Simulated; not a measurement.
# Se2O3: a trial structure relaxed

Where does Se2O3 go from the start given, Mg3P2 type (Pn-3m, No. 224)?

Program: an electronic-structure code. Level of theory: DFT PBE, scalar-relativistic, plane waves, PAW. These are calculated values, not measurements.

1 further run of the same task is left out (set aside as unsound or not needed).

## Step 1: The starting structure

It takes space group Pn-3m (No. 224, cubic). The conventional cell has a = 5.560 Å, b = 5.560 Å, c = 5.560 Å, α = 90.00°, β = 90.00°, γ = 90.00°. Se (site symmetry -3m) has 6 O at 2.41 Å as nearest neighbours. Around O (site symmetry -42m) lie 4 Se at 2.41 Å.

As a file:

```cif
data_structure
_symmetry_space_group_name_H-M 'P 1'
_symmetry_Int_Tables_number 1
_cell_length_a 5.5596
_cell_length_b 5.5596
_cell_length_c 5.5596
_cell_angle_alpha 90.000
_cell_angle_beta 90.000
_cell_angle_gamma 90.000
_cell_volume 171.84
loop_
_atom_site_label
_atom_site_type_symbol
_atom_site_fract_x
_atom_site_fract_y
_atom_site_fract_z
_atom_site_occupancy
Se1 Se 0.25000 0.25000 0.25000 1
Se2 Se 0.25000 0.75000 0.75000 1
Se3 Se 0.75000 0.75000 0.25000 1
Se4 Se 0.75000 0.25000 0.75000 1
O1 O 0.00000 0.50000 0.50000 1
O2 O 0.00000 0.50000 0.00000 1
O3 O 0.50000 0.00000 0.50000 1
O4 O 0.00000 0.00000 0.50000 1
O5 O 0.50000 0.00000 0.00000 1
O6 O 0.50000 0.50000 0.00000 1
```

## Step 2: Probe: one point at the start

input.yaml reads:

```yaml
crystal:
  lattice:
    - [5.5595520838, 0.0, 0.0]
    - [0.0, 5.5595520838, 0.0]
    - [0.0, 0.0, 5.5595520838]
  atoms:
    - { symbol: Se, position: [0.25, 0.25, 0.25] }
    - { symbol: Se, position: [0.25, 0.75, 0.75] }
    - { symbol: Se, position: [0.75, 0.75, 0.25] }
    - { symbol: Se, position: [0.75, 0.25, 0.75] }
    - { symbol: O, position: [0.0, 0.5, 0.5] }
    - { symbol: O, position: [0.0, 0.5, 0.0] }
    - { symbol: O, position: [0.5, 0.0, 0.5] }
    - { symbol: O, position: [0.0, 0.0, 0.5] }
    - { symbol: O, position: [0.5, 0.0, 0.0] }
    - { symbol: O, position: [0.5, 0.5, 0.0] }
basis:
  ecutwfc: 420
kpoints:
  mp_grid: { grid: [4, 4, 4] }
hamiltonian:
  xc: pbe
scf:
  occupations: { method: gaussian, width: 0.1 }
  lower_state_search: "off"
output:
  forces: true
  stress: true
  eigenvalues: true
```

Command:

```
$ dft run input.yaml --threads 1 --pin off --max-ram 2560MiB --backend cpu --events-out ev --progress --plain --runs-dir out
```

Output, cut to the lines that bear on the results:

```text
[...]
SCF converged after 7 iterations
Free energy (F): -25262.490126 eV
[...]
E sigma→0 (E₀):  -25262.474512 eV
Entropy (-TS):   -0.031227 eV (-3.123 meV/atom)
Fermi energy:    5.361490 eV
[...]
--- Forces (eV/Å), atoms counted from 1 ---
  atom   1  Se     0.00000000    -0.00000000     0.00000000
  atom   2  Se     0.00000000     0.00000000    -0.00000000
  atom   3  Se     0.00000000    -0.00000000    -0.00000000
  atom   4  Se     0.00000000    -0.00000000     0.00000000
  atom   5  O     -0.00000000    -0.00000000     0.00000000
  atom   6  O     -0.00000000    -0.00000000     0.00000000
  atom   7  O     -0.00000000     0.00000000    -0.00000000
  atom   8  O     -0.00000000    -0.00000000     0.00000000
[...]
--- Stress (GPa, compression-positive) ---
      -18.348342       0.000000       0.000000
        0.000000     -18.348342       0.000000
       -0.000000       0.000000     -18.348342
  P = ⅓ Tr σ = -18.3483 GPa (-183.483 kbar)
--- Band table (eV; the first three rows and the last of 10) ---
[...]
```

Wall time 3.4 s (1 thread of Intel Xeon 6975P-C (Granite Rapids), shared host); peak memory 0.46 GiB.

The probe gives pressure -18.3 GPa, largest force 0.00 eV/Å, gap on this mesh none (metal). With stress or forces this large, a rough relaxation on a coarse mesh goes ahead of the careful one.

## Step 3: A loose first relaxation

input.yaml: that of step 2 with these lines changed.

```diff
@@ -29 +29,6 @@
   eigenvalues: true
+relax:
+  adjacent_minimum: "off"
+  f_tol: 0.04
+  max_steps: 70
+  cell: { stress_tol: 0.4 }
```

Command:

```
$ dft run input.yaml --threads 1 --pin off --max-ram 2560MiB --backend cpu --events-out ev --progress --plain --runs-dir out
```

Output:

```text
Warning: RAYON_NUM_THREADS=1 ignored (pool sized by the plan → 1); use --threads N
Engine: dft, x86_64-unknown-linux-gnu
Pseudopotentials: kind: paw
Pseudopotential: Se, paw, valence charge 16, recommended cutoff 420 eV (normal), Se.paw
Pseudopotential: O, paw, valence charge 6, recommended cutoff 420 eV (normal), O.paw
Functional definition: PBE
  parameter kappa = 0.804
  parameter beta = 0.06672455060314922
  exchange = pbe_x(kappa = kappa, mu = beta*pi^2/3)
  correlation = pbe_c(beta = beta)
Crystal: 10 atoms, lattice volume = 171.838 Å³
Basis set: ecut = 420 eV, 3407 PW (Γ), exchange–correlation on 80×80×80 points (8 copies of the dense FFT grid, shifted against one another)
Bands: 60, of which v1, the nominal top of the filled ones, is band 50 counted from 1 (49 counted from 0)
Symmetry: 48 space group operations
Space group: Pn-3m (ITA 224), of the structure as read, at distance tolerance 5.6e-5 Å
k-points: 10 of 64
Non-local potential: Se, projectors of the file, l = 0: 2, l = 1: 2, l = 2: 3, l = 3: 1
Non-local potential: O, projectors of the file, l = 0: 2, l = 1: 2, l = 2: 1
PAW form: soft (Blöchl's): semilocal exchange-correlation on the pseudo side does not see the compensation charge
PAW one-centre angular grid: Se, 590 points (default); XC on 64 Gauss nodes
PAW one-centre angular grid: O, 110 points (default); XC on 64 Gauss nodes
Initial density: superposition of atomic densities (neutral atoms: chi_scale 0, normalization atom), corrected by the library's trained network
Initial wavefunctions: pseudopotential atomic-orbital guess
Functional: x = pbe(κ = 0.804, μ = 0.2195149727645171), c = pbe(β = 0.06672455060314922)
SCF iter   1: F=—  HF=-25262.493658 eV  |F-HF|=—  |Δ(HF+E_count)|=         —  Δρ=4.89e-3  dr2=3.17e-2  ethr=1.77e-3  ⟨swp⟩=5.2  Hψ=2000  notcnv=0
preconditioner: auto → LDOS  [metal: Δε(μ)=0.058 eV  Ē_g=8.818 eV  σ=0.100 eV  W_gap=0.32  n_scr=32 (ndim 8)  ℏωp=21.9 eV  f_vac=0.127  D(μ)=6.05/eV (n_scr^D=32)  β→1.0]
SCF iter   2: F=—  HF=-25262.490715 eV  |F-HF|=—  |Δ(HF+E_count)|=   2.94e-3  Δρ=1.33e-3  dr2=1.95e-3  ethr=3.17e-5  ⟨swp⟩=2.4  Hψ=945  notcnv=0
SCF iter   3: F=—  HF=-25262.490481 eV  |F-HF|=—  |Δ(HF+E_count)|=   2.33e-4  Δρ=3.81e-4  dr2=1.90e-4  ethr=1.95e-6  ⟨swp⟩=3.0  Hψ=1100  notcnv=0
SCF iter   4: F=—  HF=-25262.490465 eV  |F-HF|=—  |Δ(HF+E_count)|=   1.65e-5  Δρ=9.10e-5  dr2=2.32e-5  ethr=1.90e-7  ⟨swp⟩=2.0  Hψ=1071  notcnv=0
SCF iter   5: F=—  HF=-25262.490124 eV  |F-HF|=—  |Δ(HF+E_count)|=   3.41e-4  Δρ=3.12e-5  dr2=1.24e-6  ethr=2.32e-8  ⟨swp⟩=2.0  Hψ=1073  notcnv=0
SCF iter   6: F=—  HF=-25262.490126 eV  |F-HF|=—  |Δ(HF+E_count)|=   1.66e-6  Δρ=9.38e-6  dr2=1.31e-7  ethr=1.00e-10  ⟨swp⟩=7.1  Hψ=2558  notcnv=0
SCF iter   7: F=-25262.490126 eV  HF=-25262.490126 eV  |F-HF|=2.91e-10  |Δ(HF+E_count)|=   9.67e-8  Δρ=1.62e-6  dr2=4.21e-9  ethr=1.00e-10  ⟨swp⟩=3.7  Hψ=1693  notcnv=0
SCF 1 converged in 7 iterations: F = -25262.490126 eV  dr2 = 4.21e-9
relax step   1: F+E_penalty+E_count = -25262.49012585 eV  Δ(F+E_penalty+E_count) = +0.000e0 eV  max|allowed force component| = 9.483e-18 eV/Å  Δτ_max = 0.0000 Å  P = -18.348 GPa  Ω = 171.838 Å³  (7 SCF iters, dr2 threshold 1.00e-7 eV, accepted)
Crystal: 10 atoms, lattice volume = 147.912 Å³
Basis set: ecut = 420 eV, 2945 PW (Γ), exchange–correlation on 80×80×80 points (8 copies of the dense FFT grid, shifted against one another)
Initial density: handed on by an earlier stage of this run
Initial wavefunctions: those handed on with the density
iter 1 solved again at ethr=4.53e-4 eV; its pass at ethr=3.10e-3 eV (dr2=4.53e-1 eV) is discarded
SCF iter   1: F=—  HF=-25264.892122 eV  |F-HF|=—  |Δ(HF+E_count)|=         —  Δρ=1.80e-2  dr2=4.45e-1  ethr=4.53e-4  ⟨swp⟩=1.0  Hψ=2427  notcnv=0
preconditioner: auto → LDOS  [metal: Δε(μ)=0.035 eV  Ē_g=9.856 eV  σ=0.100 eV  W_gap=0.20  n_scr=32 (ndim 8)  ℏωp=23.7 eV  f_vac=0.085  D(μ)=6.61/eV (n_scr^D=56)  β→1.0]
SCF iter   2: F=—  HF=-25264.824112 eV  |F-HF|=—  |Δ(HF+E_count)|=   6.80e-2  Δρ=8.14e-3  dr2=6.22e-2  ethr=4.45e-4  ⟨swp⟩=2.0  Hψ=1000  notcnv=0
SCF iter   3: F=—  HF=-25264.810221 eV  |F-HF|=—  |Δ(HF+E_count)|=   1.39e-2  Δρ=1.68e-3  dr2=4.78e-3  ethr=6.22e-5  ⟨swp⟩=2.0  Hψ=999  notcnv=0  defer=2
SCF iter   4: F=—  HF=-25264.809832 eV  |F-HF|=—  |Δ(HF+E_count)|=   3.89e-4  Δρ=3.58e-4  dr2=2.09e-4  ethr=4.78e-6  ⟨swp⟩=2.3  Hψ=811  notcnv=0  defer=2
SCF iter   5: F=—  HF=-25264.809793 eV  |F-HF|=—  |Δ(HF+E_count)|=   3.93e-5  Δρ=2.96e-5  dr2=1.35e-6  ethr=2.09e-7  ⟨swp⟩=2.0  Hψ=736  notcnv=0  defer=2
SCF iter   6: F=-25264.809793 eV  HF=-25264.809793 eV  |F-HF|=5.34e-7  |Δ(HF+E_count)|=   3.51e-7  Δρ=1.28e-5  dr2=3.56e-7  ethr=1.00e-9  ⟨swp⟩=5.2  Hψ=2478  notcnv=0
SCF 2 converged in 6 iterations: F = -25264.809793 eV  dr2 = 3.56e-7
relax step   2: F+E_penalty+E_count = -25264.80979268 eV  Δ(F+E_penalty+E_count) = -2.320e0 eV  max|allowed force component| = 1.703e-17 eV/Å  Δτ_max = 0.0000 Å  P = -10.568 GPa  Ω = 147.912 Å³  energy of the carried Pulay correction = +6.815e-2 eV  (6 SCF iters, dr2 threshold 1.00e-6 eV, accepted)
Crystal: 10 atoms, lattice volume = 126.157 Å³
Basis set: ecut = 420 eV, 2517 PW (Γ), exchange–correlation on 80×80×80 points (8 copies of the dense FFT grid, shifted against one another)
iter 1 solved again at ethr=5.20e-4 eV; its pass at ethr=3.10e-3 eV (dr2=5.20e-1 eV) is discarded
SCF iter   1: F=—  HF=-25265.396854 eV  |F-HF|=—  |Δ(HF+E_count)|=         —  Δρ=2.18e-2  dr2=5.07e-1  ethr=5.20e-4  ⟨swp⟩=1.0  Hψ=2422  notcnv=0
preconditioner: auto → LDOS  [insulator: Δε(μ)=0.312 eV  Ē_g=11.133 eV  σ=0.100 eV  W_gap=0.64  n_scr=32 (ndim 8)  ℏωp=25.6 eV  f_vac=0.046  D(μ)=7.50/eV (n_scr^D=80)  ε∞_Penn≈6.3  β→1.0]
SCF iter   2: F=—  HF=-25265.292973 eV  |F-HF|=—  |Δ(HF+E_count)|=   1.04e-1  Δρ=6.89e-3  dr2=3.45e-2  ethr=5.07e-4  ⟨swp⟩=2.0  Hψ=1000  notcnv=0
SCF iter   3: F=—  HF=-25265.285521 eV  |F-HF|=—  |Δ(HF+E_count)|=   7.45e-3  Δρ=2.72e-3  dr2=9.60e-3  ethr=3.45e-5  ⟨swp⟩=2.0  Hψ=1200  notcnv=0
SCF iter   4: F=—  HF=-25265.284344 eV  |F-HF|=—  |Δ(HF+E_count)|=   1.18e-3  Δρ=1.40e-3  dr2=2.55e-3  ethr=9.60e-6  ⟨swp⟩=2.0  Hψ=1102  notcnv=0
SCF iter   5: F=—  HF=-25265.283777 eV  |F-HF|=—  |Δ(HF+E_count)|=   5.68e-4  Δρ=3.27e-4  dr2=1.48e-4  ethr=2.55e-6  ⟨swp⟩=3.0  Hψ=1168  notcnv=0
SCF iter   6: F=—  HF=-25265.283728 eV  |F-HF|=—  |Δ(HF+E_count)|=   4.84e-5  Δρ=8.73e-5  dr2=1.19e-5  ethr=1.48e-7  ⟨swp⟩=2.8  Hψ=1095  notcnv=0
SCF iter   7: F=-25265.283729 eV  HF=-25265.283729 eV  |F-HF|=5.36e-8  |Δ(HF+E_count)|=   5.21e-7  Δρ=1.51e-5  dr2=2.99e-7  ethr=1.00e-9  ⟨swp⟩=3.5  Hψ=2382  notcnv=0
SCF 3 converged in 7 iterations: F = -25265.283729 eV  dr2 = 2.99e-7
relax step   3: F+E_penalty+E_count = -25265.28372896 eV  Δ(F+E_penalty+E_count) = -4.739e-1 eV  max|allowed force component| = 1.744e-17 eV/Å  Δτ_max = 0.0000 Å  P = +7.363 GPa  Ω = 126.157 Å³  energy of the carried Pulay correction = +1.397e-1 eV  (7 SCF iters, dr2 threshold 1.00e-6 eV, accepted)
[... 12 lines left out ...]
relax step   4: F+E_penalty+E_count = -25265.39757869 eV  Δ(F+E_penalty+E_count) = -1.138e-1 eV  max|allowed force component| = 1.012e-17 eV/Å  Δτ_max = 0.0000 Å  P = -1.295 GPa  Ω = 134.266 Å³  energy of the carried Pulay correction = +1.118e-1 eV  (7 SCF iters, dr2 threshold 1.00e-6 eV, accepted)
[... 10 lines left out ...]
relax step   5: F+E_penalty+E_count = -25265.40797351 eV  Δ(F+E_penalty+E_count) = -1.039e-2 eV  max|allowed force component| = 1.246e-17 eV/Å  Δτ_max = 0.0000 Å  P = +0.007 GPa  Ω = 132.863 Å³  energy of the carried Pulay correction = +1.165e-1 eV  (5 SCF iters, dr2 threshold 1.00e-6 eV, accepted)
[... 12 lines left out ...]
relax step   6: F+E_penalty+E_count = -25265.37301552 eV  Δ(F+E_penalty+E_count) = +3.496e-2 eV  max|allowed force component| = 1.003e-17 eV/Å  Δτ_max = 0.0000 Å  P = -0.541 GPa  Ω = 132.863 Å³  stress off target by 5.41e-1 GPa  SCF on the basis re-selected at this cell (its energy is not comparable with the rows above)  (7 SCF iters)
[... 10 lines left out ...]
relax step   7: F+E_penalty+E_count = -25265.37579043 eV  Δ(F+E_penalty+E_count) = -2.775e-3 eV  max|allowed force component| = 1.405e-17 eV/Å  Δτ_max = 0.0000 Å  P = +0.017 GPa  Ω = 132.304 Å³  energy of the carried Pulay correction = +1.858e-3 eV  (5 SCF iters, dr2 threshold 7.31e-7 eV, accepted)
iter 1 solved again at ethr=1.51e-8 eV; its pass at ethr=3.10e-3 eV (dr2=1.51e-5 eV) is discarded
SCF iter   1: F=—  HF=-25265.374000 eV  |F-HF|=—  |Δ(HF+E_count)|=         —  Δρ=4.10e-5  dr2=3.06e-7  ethr=1.51e-8  ⟨swp⟩=3.2  Hψ=3722  notcnv=0
preconditioner: auto → LDOS  [insulator: Δε(μ)=0.254 eV  Ē_g=10.694 eV  σ=0.100 eV  W_gap=0.56  n_scr=32 (ndim 8)  ℏωp=25.0 eV  f_vac=0.065  D(μ)=6.91/eV (n_scr^D=80)  ε∞_Penn≈6.5  β→1.0]
SCF iter   2: F=—  HF=-25265.373346 eV  |F-HF|=—  |Δ(HF+E_count)|=   6.54e-4  Δρ=1.48e-5  dr2=2.04e-7  ethr=3.06e-10  ⟨swp⟩=2.0  Hψ=1106  notcnv=0
SCF iter   3: F=—  HF=-25265.373346 eV  |F-HF|=—  |Δ(HF+E_count)|=   4.18e-8  Δρ=3.25e-6  dr2=1.24e-8  ethr=2.04e-10  ⟨swp⟩=2.0  Hψ=1077  notcnv=0
SCF iter   4: F=—  HF=-25265.373346 eV  |F-HF|=—  |Δ(HF+E_count)|=  6.88e-10  Δρ=2.08e-6  dr2=7.32e-9  ethr=6.40e-12  ⟨swp⟩=4.6  Hψ=2296  notcnv=0
SCF iter   5: F=-25265.373346 eV  HF=-25265.373346 eV  |F-HF|=2.69e-10  |Δ(HF+E_count)|=   2.04e-9  Δρ=5.09e-7  dr2=3.71e-10  ethr=6.40e-12  ⟨swp⟩=4.1  Hψ=2053  notcnv=0
SCF 8 converged in 5 iterations: F = -25265.373346 eV  dr2 = 3.71e-10
relax step   8: F+E_penalty+E_count = -25265.37334643 eV  Δ(F+E_penalty+E_count) = +2.444e-3 eV  max|allowed force component| = 1.180e-17 eV/Å  Δτ_max = 0.0000 Å  P = -0.004 GPa  Ω = 132.304 Å³  stress off target by 3.76e-3 GPa  SCF on the basis re-selected at this cell (its energy is not comparable with the rows above)  (5 SCF iters)
basis re-selected at this cell: Δ(F+E_penalty+E_count) = +2.444e-3 eV, ΔP = -0.021 GPa vs the last step (what re-selecting the basis moved, of the pressure what is left beyond the Pulay correction that the steps carried, after the strain that the cell walked since its last selection, with what the two solves' SCF thresholds leave and, on support functions, any second-order correction that the steps lacked; it is no measure of the basis error at this ecutwfc). This SCF's stress stands 3.76e-3 GPa from its target on what of the cell is left free (relax.cell.stress_tol is 4.00e-1 GPa) and its largest allowed force component is 1.18e-17 eV/Å (relax.f_tol is 4.00e-2 eV/Å): within both
SCF converged after 5 iterations
Free energy (F): -25265.373346 eV
Harris-Foulkes:  -25265.373346 eV  (|F-HF|=2.69e-10)
Internal energy: -25265.338787 eV  (E = F + TS)
E sigma→0 (E₀):  -25265.356067 eV
Entropy (-TS):   -0.034560 eV (-3.456 meV/atom)
Fermi energy:    9.568557 eV
--- Per-component energies (eV) ---
  E_band       = -1553.845409
  E_kinetic    = 1493.131654
  E_local      = -10871.423883  (includes V_loc(G=0)·N_el)
  E_nonlocal   = -2072.175256
  E_hartree    = 5099.390568
  E_xc         = -850.045928
  E_vxc        = -945.086701  (∫ρ·V_xc dr)
  E_paw        = -8600.341484  (= ΣΔE_a)
  E_vpaw       = 642.915327  (= ΣTr[D̂ρ^β])
  E_aug_tail   = 0.012375  (compensation charges beyond the density's cutoff)
  E_ewald      = -9463.886832
  E_smearing   = -0.034560  (= −TS)
  E_closure    = -0.000000  (closes the sum)
  Σ components = -25265.373346   (vs F -25265.373346, Δ=0.00e0)
--- Forces (eV/Å), atoms counted from 1 ---
  atom   1  Se    -0.00000000     0.00000000     0.00000000
  atom   2  Se    -0.00000000     0.00000000     0.00000000
  atom   3  Se    -0.00000000    -0.00000000     0.00000000
  atom   4  Se     0.00000000     0.00000000     0.00000000
  atom   5  O      0.00000000     0.00000000    -0.00000000
  atom   6  O     -0.00000000     0.00000000     0.00000000
  atom   7  O     -0.00000000    -0.00000000    -0.00000000
  atom   8  O     -0.00000000    -0.00000000    -0.00000000
  atom   9  O     -0.00000000    -0.00000000     0.00000000
  atom  10  O      0.00000000     0.00000000     0.00000000
  max |Σ_I F_I| component: 5.93e-18 eV/Å
--- Stress (GPa, compression-positive) ---
       -0.003764       0.000000       0.000000
        0.000000      -0.003764       0.000000
        0.000000       0.000000      -0.003764
  P = ⅓ Tr σ = -0.0038 GPa (-0.038 kbar)
--- Band table (eV; the first three rows and the last of 10) ---
  k-point 0: bands = ["-40.6460", "-40.6460", "-40.6450", "-40.6450", "-40.6450", "-40.6438", "-40.6438", "-40.6438", "-40.4203", "-40.4203", "-40.4200", "-40.4200", "-40.4200", "-40.4189", "-40.4189", "-40.4189", "-40.3444", "-40.3428", "-40.3428", "-40.3428", "-11.5748", "-9.8563", "-9.8563", "-8.5296", "-8.5296", "-8.3153", "-4.9124", "-4.9124", "-4.9124", "-1.1954", "1.6365", "1.6365", "1.6365", "3.1197", "3.1197", "3.1197", "5.1018", "5.1018", "5.1018", "5.9342", "6.3735", "6.3735", "6.3735", "6.6605", "6.6605", "6.6605", "7.5249", "7.5249", "7.5249", "9.8385", "9.8385", "9.9085", "9.9085", "9.9085", "12.1800", "12.1800", "12.1800", "13.7779", "13.7779", "13.7779"]
  k-point 1: bands = ["-40.6458", "-40.6456", "-40.6451", "-40.6449", "-40.6449", "-40.6441", "-40.6440", "-40.6440", "-40.4203", "-40.4201", "-40.4200", "-40.4199", "-40.4199", "-40.4191", "-40.4190", "-40.4190", "-40.3441", "-40.3430", "-40.3428", "-40.3428", "-11.3754", "-10.1703", "-9.6935", "-8.7643", "-8.5271", "-8.4239", "-4.8917", "-4.8917", "-4.2870", "-1.7742", "1.6281", "1.6281", "2.2757", "3.0072", "3.0072", "3.6102", "4.6307", "4.6307", "4.6937", "6.0546", "6.1203", "6.2363", "6.6569", "6.6569", "7.0569", "7.1127", "7.1127", "7.4710", "7.4710", "9.3264", "9.8731", "10.2114", "10.2114", "11.0274", "11.6258", "12.1622", "12.1622", "13.3898", "13.3898", "13.4353"]
  k-point 2: bands = ["-40.6455", "-40.6455", "-40.6449", "-40.6449", "-40.6447", "-40.6447", "-40.6441", "-40.6441", "-40.4202", "-40.4202", "-40.4197", "-40.4197", "-40.4196", "-40.4196", "-40.4192", "-40.4192", "-40.3436", "-40.3436", "-40.3428", "-40.3428", "-10.8322", "-10.8322", "-9.2636", "-9.2636", "-8.5084", "-8.5084", "-4.8706", "-4.8706", "-3.0072", "-3.0072", "1.5866", "1.5866", "3.0350", "3.0350", "3.9312", "3.9312", "4.1579", "4.1579", "4.3001", "4.3001", "6.0095", "6.0095", "7.1439", "7.1439", "7.1440", "7.1440", "7.5454", "7.5454", "8.1703", "8.1703", "10.5285", "10.5285", "10.5495", "10.5495", "12.2212", "12.2212", "12.4717", "12.4717", "12.8922", "12.8922"]
  k-point 9: bands = ["-40.6452", "-40.6452", "-40.6452", "-40.6449", "-40.6449", "-40.6449", "-40.6439", "-40.6439", "-40.4202", "-40.4202", "-40.4200", "-40.4200", "-40.4200", "-40.4189", "-40.4189", "-40.4189", "-40.3432", "-40.3432", "-40.3432", "-40.3432", "-9.9305", "-9.9305", "-9.9305", "-9.4601", "-9.4601", "-9.4601", "-5.1597", "-3.0675", "-3.0675", "-3.0675", "1.5938", "3.5176", "3.5176", "3.5176", "3.5600", "3.5600", "3.6534", "3.6534", "3.6534", "5.4476", "5.4476", "5.4476", "5.4746", "5.4746", "7.3803", "7.3803", "7.3803", "8.1486", "8.1486", "8.1486", "8.4582", "10.8445", "12.3933", "12.3933", "12.4454", "12.4454", "12.4454", "12.8089", "12.8089", "12.8089"]
--- Relaxed structure (6 steps of the walk, 6 accepted, 2 SCFs on fresh bases) ---
  F+E_penalty+E_count = -25265.37334643 eV   max|allowed force component| = 1.180e-17 eV/Å   (the final SCF, on the basis selected at the relaxed cell)
  cell:  # Å, volume = 132.3037 Å³
    - [5.095544892351352, 5.0595784580673e-33, -5.9222345789907496e-33]
    - [5.0595784580673e-33, 5.095544892351352, 6.419766481290786e-34]
    - [-5.151862601235855e-33, 5.135813185032629e-34, 5.095544892351352]
  atoms:
    - { symbol: Se, position: [0.25000000000000006, 0.25000000000000006, 0.25000000000000006] }
    - { symbol: Se, position: [0.25000000000000006, 0.75, 0.75] }
    - { symbol: Se, position: [0.75, 0.75, 0.25000000000000006] }
    - { symbol: Se, position: [0.75, 0.25000000000000006, 0.75] }
    - { symbol: O, position: [-3.386170454667788e-36, 0.5000000000000001, 0.5000000000000001] }
    - { symbol: O, position: [3.8308750740510476e-36, 0.5000000000000001, 8.290975733292938e-35] }
    - { symbol: O, position: [0.5000000000000001, 9.540595889957055e-36, 0.5000000000000001] }
    - { symbol: O, position: [-2.07070797235926e-35, 1.6018458083663916e-36, 0.5000000000000001] }
    - { symbol: O, position: [0.5000000000000001, -1.1388836143327153e-35, -8.524740348621588e-35] }
    - { symbol: O, position: [0.5000000000000001, 0.5000000000000001, 4.243961069895836e-36] }
```

Run time: 29 s. Hardware: 1 thread of Intel Xeon 6975P-C (Granite Rapids), shared host; peak memory 0.49 GiB.

Step by step:

```csv
step,E - E(step 1) (eV/cell),largest force component (eV/Å),pressure (GPa),volume (Å³)
1,0.0000,0.0000,-18.35,171.84
2,-2.3197,0.0000,-10.57,147.91
3,-2.7936,0.0000,7.36,126.16
4,-2.9075,0.0000,-1.29,134.27
5,-2.9178,0.0000,0.01,132.86
6,-2.8829,0.0000,-0.54,132.86
7,-2.8857,0.0000,0.02,132.30
8,-2.8832,0.0000,0.00,132.30
```

Step 1 is the start. Steps 6, 8 each repeat the geometry before them on a plane-wave basis chosen anew, so the energy can jump there without any move.

|  | before | after | change |
| --- | --- | --- | --- |
| a (Å) | 5.560 | 5.096 | -8.3 % |
| b (Å) | 5.560 | 5.096 | -8.3 % |
| c (Å) | 5.560 | 5.096 | -8.3 % |
| volume (Å³/atom) | 17.18 | 13.23 | -23.0 % |
| shortest distance (Å) | 2.407 | 2.206 | -8.3 % |
| space group (0.01 Å) | Pn-3m | Pn-3m | same |

The run keeps the 48 symmetry operations of the start, so it could not have lowered the symmetry.

(Part 1 of 2 ends here.)
